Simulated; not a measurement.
# TiWN2: properties of a relaxed candidate

Aim: for this structure of TiWN2, compute bands, density of states and charges, tighten the relaxation, test it by its phonons and see how the gap depends on the functional.

Program: an electronic-structure code. Level of theory: DFT PBE, scalar-relativistic, plane waves, PAW, unless a step names another level. These are calculated values, not measurements.

1 further run of the same task is left out (set aside as unsound or not needed).

## (1) The system as given

It takes space group P-6m2 (No. 187, hexagonal). The conventional cell has a = 2.869 Å, b = 2.869 Å, c = 5.623 Å, α = 90.00°, β = 90.00°, γ = 120.00°. Ti (site symmetry -6m2) is surrounded by 6 N at 2.20 Å. W (site symmetry -6m2) has 6 N at 2.14 Å as nearest neighbours. N (site symmetry 3m) has 3 W at 2.14 Å and 3 Ti at 2.20 Å as nearest neighbours.

Coordinates:

```xyz
4
Lattice="2.8689 0.0000 0.0000 -1.4344 2.4845 0.0000 0.0000 0.0000 5.6228" Properties=species:S:1:pos:R:3 pbc="T T T"
Ti    0.0000    1.6564    2.8114
W     0.0000    1.6564    0.0000
N     0.0000    0.0000    4.2633
N     0.0000    0.0000    1.3595
```

It is the end of an earlier relaxation with the same method, from a generated guess; it needn't be the stable form of this composition. At a tolerance of 0.05 Å it has space group P-6m2 (No. 187); it has 10.02 Å³/atom, an uncorrected energy of -0.99 eV/atom over the elements.

## (2) Bands, states and charges

File input.yaml:

```yaml
crystal:
  lattice:
    - [2.8688885824, 0.0, 0.0]
    - [-1.4344442912, 2.484530393, 0.0]
    - [0.0, 0.0, 5.622774155]
  atoms:
    - { symbol: Ti, position: [0.3333333333, 0.6666666667, 0.5] }
    - { symbol: W, position: [0.3333333333, 0.6666666667, 0.0] }
    - { symbol: "N", position: [0.0, 0.0, 0.7582192013] }
    - { symbol: "N", position: [0.0, 0.0, 0.2417807987] }
basis:
  ecutwfc: 420
kpoints:
  mp_grid: { grid: [18, 18, 8] }
  band_path:
    path:
      - [[0.0, 0.0, 0.0], [0.5, 0.0, 0.0], [0.33333333, 0.33333333, 0.0], [0.0, 0.0, 0.0], [0.0, 0.0, 0.5], [0.5, 0.0, 0.5], [0.33333333, 0.33333333, 0.5], [0.0, 0.0, 0.5]]
      - [[0.5, 0.0, 0.5], [0.5, 0.0, 0.0]]
      - [[0.33333333, 0.33333333, 0.5], [0.33333333, 0.33333333, 0.0]]
    npoints: 14
hamiltonian:
  xc: pbe
scf:
  occupations: { method: gaussian, width: 0.1 }
  n_extra_bands: 10
output:
  forces: true
  stress: true
  eigenvalues: true
  populations: true
  dos: { projected: true, de: 0.02, nscf_kmesh: { grid: [22, 22, 10] } }
  bader: true
  write_density: true
  write_potential: true
  elf: true
  volumetric_format: npy
```

Started as:

```
$ dft run input.yaml --threads 1 --pin off --max-ram 2560MiB --backend cpu --events-out ev --progress --plain --runs-dir out
```

The program printed:

```text
Warning: RAYON_NUM_THREADS=1 ignored (pool sized by the plan → 1); use --threads N
scf.n_extra_bands = 10 over 18 filled bands (N_el = 36.0): the run solves 28 bands
Engine: dft, x86_64-unknown-linux-gnu
Pseudopotentials: kind: paw
Pseudopotential: Ti, paw, valence charge 12, recommended cutoff 420 eV (normal), Ti.paw
Pseudopotential: W, paw, valence charge 14, recommended cutoff 420 eV (normal), W.paw
Pseudopotential: N, paw, valence charge 5, recommended cutoff 420 eV (normal), N.paw
Functional definition: PBE
  parameter kappa = 0.804
  parameter beta = 0.06672455060314922
  exchange = pbe_x(kappa = kappa, mu = beta*pi^2/3)
  correlation = pbe_c(beta = beta)
Crystal: 4 atoms, lattice volume = 40.078 Å³
Basis set: ecut = 420 eV, 799 PW (Γ), exchange–correlation on 40×40×80 points (8 copies of the dense FFT grid, shifted against one another)
Bands: 28, of which v1, the nominal top of the filled ones, is band 18 counted from 1 (17 counted from 0)
Symmetry: 12 space group operations
Space group: P-6m2 (ITA 187), of the structure as read, at distance tolerance 3.4e-5 Å
k-points: 185 of 2592 (time reversal used)
Non-local potential: Ti, projectors of the file, l = 0: 3, l = 1: 2, l = 2: 3, l = 3: 1
Non-local potential: W, projectors of the file, l = 0: 3, l = 1: 2, l = 2: 2, l = 3: 1
Non-local potential: N, projectors of the file, l = 0: 2, l = 1: 2, l = 2: 1
PAW form: soft (Blöchl's): semilocal exchange-correlation on the pseudo side does not see the compensation charge
PAW one-centre angular grid: Ti, 590 points (default); XC on 64 Gauss nodes
PAW one-centre angular grid: W, 590 points (default); XC on 64 Gauss nodes
PAW one-centre angular grid: N, 110 points (default); XC on 64 Gauss nodes
Initial density: superposition of atomic densities (neutral atoms: chi_scale 0, normalization atom), corrected by the library's trained network
Initial wavefunctions: pseudopotential atomic-orbital guess
Functional: x = pbe(κ = 0.804, μ = 0.2195149727645171), c = pbe(β = 0.06672455060314922)
SCF iter   1: F=—  HF=-13656.522791 eV  |F-HF|=—  |Δ(HF+E_count)|=         —  Δρ=1.87e-2  dr2=4.14e-1  ethr=1.77e-3  ⟨swp⟩=5.3  Hψ=23684  notcnv=0  defer=19
preconditioner: auto → Kerker (q_TF=auto, 2.680 Å⁻¹)  [metal: Δε(μ)=0.001 eV  Ē_g=11.099 eV  σ=0.100 eV  W_gap=0.01  n_scr=10 (ndim 8)  ℏωp=26.2 eV  f_vac=0.000  D(μ)=0.52/eV (n_scr^D=2)]
SCF iter   2: F=—  HF=-13656.495540 eV  |F-HF|=—  |Δ(HF+E_count)|=   2.73e-2  Δρ=1.15e-2  dr2=1.90e-1  ethr=1.15e-3  ⟨swp⟩=1.7  Hψ=6841  notcnv=0  defer=24
SCF iter   3: F=—  HF=-13656.471473 eV  |F-HF|=—  |Δ(HF+E_count)|=   2.41e-2  Δρ=1.64e-3  dr2=2.90e-3  ethr=5.28e-4  ⟨swp⟩=2.0  Hψ=5962  notcnv=0  defer=41
SCF iter   4: F=—  HF=-13656.470870 eV  |F-HF|=—  |Δ(HF+E_count)|=   6.03e-4  Δρ=4.95e-4  dr2=1.67e-4  ethr=8.06e-6  ⟨swp⟩=1.5  Hψ=6708  notcnv=0  defer=287
SCF iter   5: F=—  HF=-13656.470842 eV  |F-HF|=—  |Δ(HF+E_count)|=   2.76e-5  Δρ=1.10e-4  dr2=3.59e-6  ethr=4.65e-7  ⟨swp⟩=2.0  Hψ=6363  notcnv=0  defer=287
SCF iter   6: F=—  HF=-13656.470784 eV  |F-HF|=—  |Δ(HF+E_count)|=   5.83e-5  Δρ=2.50e-5  dr2=2.14e-7  ethr=9.98e-9  ⟨swp⟩=2.4  Hψ=6992  notcnv=0  defer=289
SCF iter   7: F=-13656.470784 eV  HF=-13656.470784 eV  |F-HF|=3.41e-9  |Δ(HF+E_count)|=   1.69e-8  Δρ=5.46e-6  dr2=1.24e-8  ethr=2.78e-10  ⟨swp⟩=12.8  Hψ=30196  notcnv=0
SCF 1 converged in 7 iterations: F = -13656.470784 eV  dr2 = 1.24e-8
NSCF: frozen V_eff on 129 k-points
NSCF: frozen V_eff on 312 k-points
SCF converged after 7 iterations
Free energy (F): -13656.470784 eV
Harris-Foulkes:  -13656.470784 eV  (|F-HF|=3.41e-9)
Internal energy: -13656.466785 eV  (E = F + TS)
E sigma→0 (E₀):  -13656.468785 eV
Entropy (-TS):   -0.003998 eV (-1.000 meV/atom)
Fermi energy:    19.340909 eV
--- Per-component energies (eV) ---
  E_band       = -151.254773
  E_kinetic    = 989.353231
  E_local      = -1541.178733  (includes V_loc(G=0)·N_el)
  E_nonlocal   = 96.831827
  E_hartree    = 577.214413
  E_xc         = -487.458928
  E_vxc        = -517.522325  (∫ρ·V_xc dr)
  E_paw        = -9863.879500  (= ΣΔE_a)
  E_vpaw       = -333.165564  (= ΣTr[D̂ρ^β])
  E_aug_tail   = 0.000275  (compensation charges beyond the density's cutoff)
  E_ewald      = -3427.349370
  E_smearing   = -0.003998  (= −TS)
  E_closure    = -0.000000  (closes the sum)
  Σ components = -13656.470784   (vs F -13656.470784, Δ=0.00e0)
--- Forces (eV/Å), atoms counted from 1 ---
  atom   1  Ti    -0.00000000     0.00000000     0.00000000
  atom   2  W     -0.00000000     0.00000000     0.00000000
  atom   3  N     -0.00000000     0.00000000     0.00070596
  atom   4  N     -0.00000000     0.00000000    -0.00070596
  max |Σ_I F_I| component: 2.96e-16 eV/Å
--- Stress (GPa, compression-positive) ---
        0.014562      -0.000000       0.000000
       -0.000000       0.014562       0.000000
        0.000000       0.000000       0.015249
  P = ⅓ Tr σ = 0.0148 GPa (0.148 kbar)
--- Band table (eV; the first three rows and the last of 185) ---
  k-point 0: bands = ["-56.2315", "-37.7461", "-20.6748", "-20.0744", "-20.0744", "-14.2451", "-13.6367", "-13.6367", "1.2306", "3.7879", "9.9364", "14.1934", "14.1934", "15.3895", "15.3895", "15.5328", "16.3534", "19.0664", "19.0664", "21.0947", "21.6272", "21.6272", "21.9207", "21.9207", "22.2284", "22.2284", "22.4140", "27.9244"]
  k-point 1: bands = ["-56.2315", "-37.7462", "-20.6727", "-20.0744", "-20.0744", "-14.2503", "-13.6368", "-13.6368", "1.2897", "3.6835", "10.0938", "14.2074", "14.2074", "15.1344", "15.3858", "15.3858", "16.7106", "19.0803", "19.0803", "20.9465", "21.2871", "21.2871", "21.9609", "21.9609", "22.4675", "22.5218", "22.5218", "26.8906"]
  k-point 2: bands = ["-56.2315", "-37.7463", "-20.6676", "-20.0744", "-20.0744", "-14.2628", "-13.6369", "-13.6369", "1.4526", "3.4181", "10.5100", "14.2425", "14.2425", "14.4512", "15.3745", "15.3745", "17.3176", "19.1523", "19.1523", "20.4849", "20.7053", "20.7053", "22.2012", "22.2012", "22.6525", "22.8086", "22.8086", "26.0021"]
  k-point 184: bands = ["-56.1535", "-37.6324", "-20.7535", "-20.6742", "-20.4582", "-14.1137", "-14.1081", "-14.0537", "3.5948", "3.7902", "11.2725", "12.5661", "12.7302", "12.9976", "13.4986", "14.0090", "17.3134", "19.3313", "20.5357", "21.6262", "22.2368", "22.3757", "22.4127", "23.1935", "24.2368", "24.3188", "29.7147", "30.0445"]
--- Löwdin populations: 4 sites ---
  site symbol       q [e]
     0     Ti     11.3139
     1      W     13.0735
     2      N      5.7117
     3      N      5.7117
  spilling = 0.005256 (of n_electrons = 36.000000)
--- Bader charges: 4 sites ---
  site symbol  charge [e]  shift [e]
     0     Ti      1.3376     0.0007
     1      W      1.6546     0.0023
     2      N     -1.4961     0.0015
     3      N     -1.4961     0.0015
  estimated error of the sums over rays = 8.5e-4 e
```

Wall time 48 s (1 thread of Intel Xeon 6975P-C (Granite Rapids), shared host); peak memory 0.52 GiB.

Site by site:

```tsv
atom	Löwdin electrons	Bader charge (e)	Bader volume (Å³)
Ti1	11.31	+1.34	9.6
W2	13.07	+1.65	11.1
N3	5.71	-1.50	9.7
N4	5.71	-1.50	9.7
```

The Löwdin counts miss 0.19 of the 36 electrons, which the atomic orbitals do not span, so they are no charges.

From bands.tsv, the levels nearest the Fermi level at the path's corners, in eV from the Fermi level:

| point | band 15 | band 16 | band 17 | band 18 | band 19 | band 20 | band 21 | band 22 |
| --- | --- | --- | --- | --- | --- | --- | --- | --- |
| Γ | -3.95 | -3.81 | -2.99 | -0.28 | -0.28 | 1.75 | 2.29 | 2.29 |
| M | -4.90 | -3.46 | -3.35 | -0.44 | 1.82 | 2.84 | 3.14 | 3.36 |
| K | -4.99 | -4.26 | -1.70 | 0.53 | 0.55 | 0.68 | 1.79 | 3.14 |
| Γ | -3.95 | -3.81 | -2.99 | -0.28 | -0.28 | 1.75 | 2.29 | 2.29 |
| A | -3.99 | -3.99 | -0.84 | -0.06 | 0.28 | 0.28 | 0.39 | 0.39 |
| L | -5.19 | -4.14 | -2.44 | -0.73 | 1.93 | 2.07 | 2.54 | 3.11 |
| H | -5.84 | -5.33 | -2.03 | -0.01 | 1.20 | 2.29 | 2.90 | 3.04 |
| A | -3.99 | -3.99 | -0.84 | -0.06 | 0.28 | 0.28 | 0.39 | 0.39 |
| L | -5.19 | -4.14 | -2.44 | -0.73 | 1.93 | 2.07 | 2.54 | 3.11 |
| M | -4.90 | -3.46 | -3.35 | -0.44 | 1.82 | 2.84 | 3.14 | 3.36 |
| H | -5.84 | -5.33 | -2.03 | -0.01 | 1.20 | 2.29 | 2.90 | 3.04 |
| K | -4.99 | -4.26 | -1.70 | 0.53 | 0.55 | 0.68 | 1.79 | 3.14 |

States per cell in windows of 1 eV, from dos.tsv and pdos.tsv (zero at the Fermi level):

```
from  to  total  Ti 3d  W 5d  N 2p
  -8  -7   2.20   0.18  0.55  1.23
  -7  -6   2.03   0.13  0.46  1.23
  -6  -5   2.59   0.20  0.59  1.66
  -5  -4   3.53   0.42  0.53  2.46
  -4  -3   0.96   0.14  0.41  0.37
  -3  -2   1.30   0.12  0.82  0.29
  -2  -1   0.35   0.18  0.10  0.04
  -1   0   1.75   1.25  0.21  0.12
   0   1   1.07   0.50  0.43  0.11
   1   2   2.81   1.35  0.96  0.37
   2   3   4.09   1.89  1.35  0.51
   3   4   4.80   2.29  1.34  0.76
   4   5   2.39   0.66  0.79  0.74
```

The solved bands begin to run out at 5.8 eV, so nothing above is shown.

Below -8 eV lie 21 or so more states.

Density in a lattice plane of the grid's cell (edges 2.87 and 5.62 Å, at 0.667 of the third edge), which holds Ti and W.

Ten even steps from '0' (0.22 e/Å³) to '9' (10.09 e/Å³):
```
013444310000
002343200000
000111000000
000000000000
000000000000
000000000000
000000000000
001343100000
014787410000
015898510000
014787410000
001343100000
000000000000
000000000000
000000000000
000000000000
000111000000
002343200000
013444310000
024434420000
```
Columns run along the first of these edges and rows up along the second, over one cell in 12 and 20 even steps from the bottom left corner. Atoms in the plane (fractional): Ti at (0.33, 0.50), W at (0.33, 0.00).

ELF in the same plane.

Ten even steps from ' ' (0.00) to '@' (0.74):
```
--##@@**==**@@##----==--
::--##@@@@@@##--::--==--
==::--**##**--::==**##**
##==----------==##%%%%%%
##++----------++##@@@@@@
**--::..::..::--**%%%%%%
--....==++==....--++**++
..::++%%@@%%++::..--==--
..++##++--++##++..::--::
::####::  ::####::::--::
..++##++--++##++..::--::
..::++%%@@%%++::..--==--
--....==++==....--++**++
**--::..::..::--**%%%%%%
##++----------++##@@@@@@
##==----------==##%%%%%%
==::--**##**--::==**##**
::--##@@@@@@##--::--==--
--##@@**==**@@##----==--
==%%%%--  --%%%%==--==--
```
Columns run along the first of these edges and rows up along the second, over one cell in 12 and 20 even steps from the bottom left corner. Atoms in the plane (fractional): Ti at (0.33, 0.50), W at (0.33, 0.00).

Both are smooth fields of the valence electrons: close to the nuclei they are not physical.

Outside the cores ELF peaks at 0.84 in the shell around N, 0.7 Å from N; 0.84 beside N, off the lines to its neighbours, 0.6 Å from N; 0.75 between the atoms, 1.7 Å from Ti.

## (3) A stricter relaxation, on the response runs' mesh and smearing

File input.yaml:

```yaml
crystal:
  lattice:
    - [2.8688885824, 0.0, 0.0]
    - [-1.4344442912, 2.484530393, 0.0]
    - [0.0, 0.0, 5.622774155]
  atoms:
    - { symbol: Ti, position: [0.3333333333, 0.6666666667, 0.5] }
    - { symbol: W, position: [0.3333333333, 0.6666666667, 0.0] }
    - { symbol: "N", position: [0.0, 0.0, 0.7582192013] }
    - { symbol: "N", position: [0.0, 0.0, 0.2417807987] }
basis:
  ecutwfc: 420
kpoints:
  mp_grid: { grid: [18, 18, 8] }
hamiltonian:
  xc: pbe
scf:
  occupations: { method: fermi_dirac, width: 0.15 }
output:
  forces: true
  stress: true
  eigenvalues: true
relax:
  adjacent_minimum: "off"
  f_tol: 0.001
  max_steps: 60
  cell: { stress_tol: 0.01 }
```

Started as:

```
$ dft run input.yaml --threads 1 --pin off --max-ram 2560MiB --backend cpu --events-out ev --progress --plain --runs-dir out
```

The program printed (excerpt; [...] marks lines left out):

```text
Warning: RAYON_NUM_THREADS=1 ignored (pool sized by the plan → 1); use --threads N
[...]
[... 5 set-up lines as earlier in the session ...]
[...]
Crystal: 4 atoms, lattice volume = 40.078 Å³
[...]
  cell:  # Å, volume = 40.0739 Å³
    - [2.8703596503169204, 3.44437166912582e-33, 0.0]
    - [-1.4351798251584602, 2.485804375172271, 0.0]
    - [0.0, 0.0, 5.616400582318832]
  atoms:
    - { symbol: Ti, position: [0.3333333333333333, 0.6666666666666666, 0.5] }
    - { symbol: W, position: [0.3333333333333333, 0.6666666666666666, -4.971227100511547e-21] }
    - { symbol: N, position: [0.0, -3.700743415524894e-17, 0.7574443902462068] }
    - { symbol: N, position: [0.0, -3.700743415524894e-17, 0.2425556097537931] }
```

Wall time 53 s (1 thread of Intel Xeon 6975P-C (Granite Rapids), shared host); peak memory 0.53 GiB.

Step by step:

```csv
step,E - E(step 1) (eV/cell),largest force component (eV/Å),pressure (GPa),volume (Å³)
1,0.0000,0.0699,0.15,40.08
2,-0.0001,0.0403,-0.20,40.11
3,-0.0005,0.0044,0.24,40.04
4,-0.0004,0.0011,-0.03,40.08
5,-0.0004,0.0000,0.00,40.07
6,-0.0004,0.0000,0.00,40.07
```

Step 1 is the start. Step 6 repeats the geometry before it on a plane-wave basis chosen anew for that cell, so its energy need not be comparable with the rows above.

|  | before | after | change |
| --- | --- | --- | --- |
| a (Å) | 2.869 | 2.870 | +0.1 % |
| b (Å) | 2.869 | 2.870 | +0.1 % |
| c (Å) | 5.623 | 5.616 | -0.1 % |
| volume (Å³/atom) | 10.02 | 10.02 | 0.0 % |
| shortest distance (Å) | 2.143 | 2.145 | +0.1 % |
| space group (0.01 Å) | P-6m2 | P-6m2 | same |

Forces and stress were held to the start's 12 operations: a distortion of lower symmetry was not tested.

(Continued in part 2 of 3.)
